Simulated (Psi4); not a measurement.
**SiPH5O2 (SMILES O[SiH2]OP) at B3LYP/6-31G(d) (spherical functions)**

What is the vertical ionisation energy of SiPH5O2 at B3LYP/6-31G* (spherical functions)? 

The results are computed with Psi4 1.11.

1 further run of the same task is left out (set aside as unsound or not needed).

### 1 Starting point

The species is SiPH5O2 (9 atoms), meant as a singlet with charge 0. SMILES: `O[SiH2]OP`. The coordinates come from a PBE0-D4/def2-TZVP relaxation. This is one conformer, not always the lowest.

Bond lengths: O1–Si2 1.637 Å, Si2–O3 1.648 Å, O3–P4 1.646 Å, O1–H5 0.958 Å, Si2–H6 1.486 Å, Si2–H7 1.473 Å, P4–H8 1.424 Å, P4–H9 1.424 Å. Some angles: O1–Si2–O3 112.6°, Si2–O3–P4 125.8°, O1–Si2–H6 109.8°, O1–Si2–H7 106.9°, O3–Si2–H6 108.4°, O3–Si2–H7 105.8°, Si2–O1–H5 118.2°, O3–P4–H8 98.7°, O3–P4–H9 98.7°, H6–Si2–H7 113.3°.

### 2 Energy and gradient at B3LYP/6-31G(d) (spherical functions)

h5o2psi.xyz

```xyz
9
H5O2PSi
O     -0.307900     1.144300    -1.642900
Si     0.817700     0.562000    -0.606400
O      0.302400    -0.778100     0.201800
P     -0.942200    -0.834900     1.277600
H     -0.998700     1.706900    -1.290600
H      1.170600     1.605300     0.391300
H      1.964500     0.123500    -1.421100
H     -0.305900    -1.590900     2.302600
H     -1.612000    -1.984300     0.770600
```

run.py

```python
import psi4

psi4.set_memory('2200 MB')
psi4.set_num_threads(1)
psi4.set_output_file('run.log', False)

with open('h5o2psi.xyz') as f:
    atoms = ''.join(f.readlines()[2:])
mol = psi4.geometry('0 1\n' + atoms + 'symmetry c1')

psi4.set_options(dict(puream=True, e_convergence=1e-09, d_convergence=1e-08, scf_type='pk', dft_radial_points=99, dft_spherical_points=590))

e_tot, wfn = psi4.gradient('b3lyp/6-31G*', return_wfn=True)
psi4.oeprop(wfn, 'LOWDIN_CHARGES', 'WIBERG_LOWDIN_INDICES', 'DIPOLE')
print('gradient / Eh bohr^-1')
print(e_tot.np.round(6))
print(f'energy = {wfn.energy():.10f} Eh')
```

The run is started by

```bash
$ python run.py
```

run.log:

```text
[...]
  Running in c1 symmetry.
[...]
  Nuclear repulsion =  233.152845558399036
[...]
  Multiplicity = 1
[...]
  Nalpha       = 25
  Nbeta        = 25
[...]
    Number of basis functions: 74
[...]
   @RKS iter   1:  -784.06833477807049   -1.97863e-01   1.16672e-02 DIIS/ADIIS
[...]
   @RKS iter  11:  -784.35966294293837   -6.82121e-12   7.50780e-09 DIIS
[...]
    Orbital Energies [Eh]
    ---------------------
    Doubly Occupied:
       1A    -77.106057     2A    -66.161697     3A    -19.151646
       4A    -19.149088     5A     -6.586963     6A     -5.315327
       7A     -4.750639     8A     -4.747261     9A     -4.743143
      10A     -3.675032    11A     -3.673734    12A     -3.672288
      13A     -1.022893    14A     -1.004055    15A     -0.651664
      16A     -0.564358    17A     -0.488422    18A     -0.447986
      19A     -0.430204    20A     -0.407968    21A     -0.372429
      22A     -0.347211    23A     -0.324766    24A     -0.309816
      25A     -0.255205
[...]
  @RKS Final Energy:  -784.35966294293837
   => Energetics <=
    Nuclear Repulsion Energy =            233.1528455583990365
    One-Electron Energy =               -1547.8040364809312450
    Two-Electron Energy =                 581.4291255626151269
    DFT Exchange-Correlation Energy =     -51.1375975830213605
    Empirical Dispersion Energy =           0.0000000000000000
    VV10 Nonlocal Energy =                  0.0000000000000000
    Total Energy =                       -784.3596629429383711
[...]
  -Total Gradient:
     Atom            X                  Y                   Z
    ------   -----------------  -----------------  -----------------
       1        0.002220268987     0.000105955450     0.011928328795
       2       -0.010881913652    -0.004212453207    -0.001423203423
       3       -0.008059455183     0.008138624734     0.003810509485
       4        0.010821643864     0.000162840189    -0.009146908925
       5        0.006270846405    -0.005030786828    -0.003107682501
       6       -0.001172822539    -0.000952960880    -0.000648200873
       7       -0.000412689812    -0.000273581213     0.000097548883
       8       -0.000253506699     0.000803637266    -0.001691417818
       9        0.001473862818     0.001271033882     0.000151711914
[...]
 Multipole Moments:
 ------------------------------------------------------------------------------------
     Multipole            Electronic (a.u.)      Nuclear  (a.u.)        Total (a.u.)
 ------------------------------------------------------------------------------------
 L = 1.  Multiply by 2.5417464519 to convert [e a0] to [Debye]
 Dipole X            :         -1.6824043            1.3339041           -0.3485002
 Dipole Y            :         -0.5676045            0.8263463            0.2587418
 Dipole Z            :          0.9333127           -0.5023799            0.4309327
 Magnitude           :                                                    0.6116394
[...]
```

The script printed:

```text
gradient / Eh bohr^-1
[[ 2.2200e-03  1.0600e-04  1.1928e-02]
 [-1.0882e-02 -4.2120e-03 -1.4230e-03]
 [-8.0590e-03  8.1390e-03  3.8110e-03]
 [ 1.0822e-02  1.6300e-04 -9.1470e-03]
 [ 6.2710e-03 -5.0310e-03 -3.1080e-03]
 [-1.1730e-03 -9.5300e-04 -6.4800e-04]
 [-4.1300e-04 -2.7400e-04  9.8000e-05]
 [-2.5400e-04  8.0400e-04 -1.6910e-03]
 [ 1.4740e-03  1.2710e-03  1.5200e-04]]
energy = -784.3596629429 Eh
```

It took 26 s on 1 thread of Intel Xeon Platinum 8259CL at 2.50GHz (Skylake/Cascade Lake), shared host; peak memory 1.2 GiB.

### 3 The doublet cation: a single-point energy at UB3LYP/6-31G(d) (spherical functions)

h5o2psi.xyz is that of step 2.

run.py

```python
import psi4

psi4.set_memory(2200000000)
psi4.set_num_threads(1)
psi4.set_output_file('run.log', False)

with open('h5o2psi.xyz') as f:
    atoms = ''.join(f.readlines()[2:])
m = psi4.geometry('1 2\n' + atoms + 'symmetry c1')

options = {'basis': '6-31G*', 'reference': 'uks', 'puream': True, 'e_convergence': 1e-09, 'd_convergence': 1e-08, 'scf_type': 'pk', 'dft_radial_points': 99, 'dft_spherical_points': 590, 'maxiter': 100}
psi4.set_options(options)

e, wfn = psi4.energy('B3LYP', return_wfn=True)
psi4.oeprop(wfn, 'WIBERG_LOWDIN_INDICES', 'QUADRUPOLE', 'MAYER_INDICES')
print(f'total energy {e:.8f} hartree = {e * 27.211386:.5f} eV')
```

The run is started by

```bash
$ python run.py
```

run.log:

```text
[...]
  Running in c1 symmetry.
[...]
  Nuclear repulsion =  233.152845558399036
[...]
  Multiplicity = 2
[...]
  Nalpha       = 25
  Nbeta        = 24
[...]
    Number of basis functions: 74
[...]
   @UKS iter   1:  -783.71944312238043    1.51029e-01   1.13490e-02 DIIS/ADIIS
[...]
   @UKS iter  16:  -784.00905844182250   -5.68434e-13   4.30289e-09 DIIS
[...]
   @S^2 Observed:                7.536196968E-01
[...]
    Orbital Energies [Eh]
    ---------------------
    Alpha Occupied:
       1A    -77.405728     2A    -66.354830     3A    -19.436681
       4A    -19.326781     5A     -6.884607     6A     -5.510477
       7A     -5.048765     8A     -5.045107     9A     -5.042609
      10A     -3.871193    11A     -3.868144    12A     -3.866436
      13A     -1.290096    14A     -1.186765    15A     -0.920089
      16A     -0.771038    17A     -0.715782    18A     -0.703542
      19A     -0.687255    20A     -0.624771    21A     -0.583357
      22A     -0.562201    23A     -0.547596    24A     -0.513546
      25A     -0.504791
    Alpha Virtual:
[...]
  @UKS Final Energy:  -784.00905844182250
   => Energetics <=
    Nuclear Repulsion Energy =            233.1528455583990365
    One-Electron Energy =               -1536.1873520701560665
    Two-Electron Energy =                 569.8842440900167503
    DFT Exchange-Correlation Energy =     -50.8587960200823304
    Empirical Dispersion Energy =           0.0000000000000000
    VV10 Nonlocal Energy =                  0.0000000000000000
    Total Energy =                       -784.0090584418225035
[...]
 Multipole Moments:
 ------------------------------------------------------------------------------------
     Multipole            Electronic (a.u.)      Nuclear  (a.u.)        Total (a.u.)
 ------------------------------------------------------------------------------------
 L = 1.  Multiply by 2.5417464519 to convert [e a0] to [Debye]
 Dipole X            :         -2.4248829            1.3339041           -1.0909788
 Dipole Y            :         -1.3292335            0.8263463           -0.5028873
 Dipole Z            :          2.3483350           -0.5023799            1.8459550
 Magnitude           :                                                    2.2024260
 L = 2.  Multiply by 1.3450342976 to convert [e a0^2] to [Debye ang]
 Quadrupole XX       :       -138.2560919          117.7378001          -20.5182918
 Quadrupole XY       :        -60.5759626           62.6623207            2.0863581
[...]
```

On the terminal:

```text
total energy -784.00905844 hartree = -21333.97312 eV
```

It took 41 s on 1 thread of Intel Xeon Platinum 8259CL at 2.50GHz (Skylake/Cascade Lake), shared host; peak memory 1.2 GiB.

### 4 Results

At B3LYP/6-31G* (spherical functions):

| quantity | value |
| --- | --- |
| singlet SiPH5O2: total energy | -784.35966 Eh |
| singlet SiPH5O2: dipole moment | 1.55 D |
| singlet SiPH5O2: HOMO energy | -6.94 eV |
| singlet SiPH5O2: LUMO energy | -0.15 eV |
| singlet SiPH5O2: HOMO–LUMO gap | 6.79 eV |
| singlet SiPH5O2: largest force on an atom | 0.729 eV/Å |
| doublet cation: total energy | -784.00906 Eh |
| doublet cation: HOMO energy (highest over α and β) | -13.58 eV |
| doublet cation: LUMO energy (lowest over α and β) | -12.03 eV |
| doublet cation: ⟨S²⟩ | 0.754 |
| vertical ionisation energy (to the doublet cation) | 9.540 eV |

**Reading.** The vertical ionisation energy comes to 9.54 eV (921 kJ/mol). The largest force (singlet SiPH5O2) is 0.73 eV/Å: the shape isn't a stationary point for this species at this level. −ε(HOMO) before ionisation, 6.94 eV, is 2.60 eV below this ionisation energy.
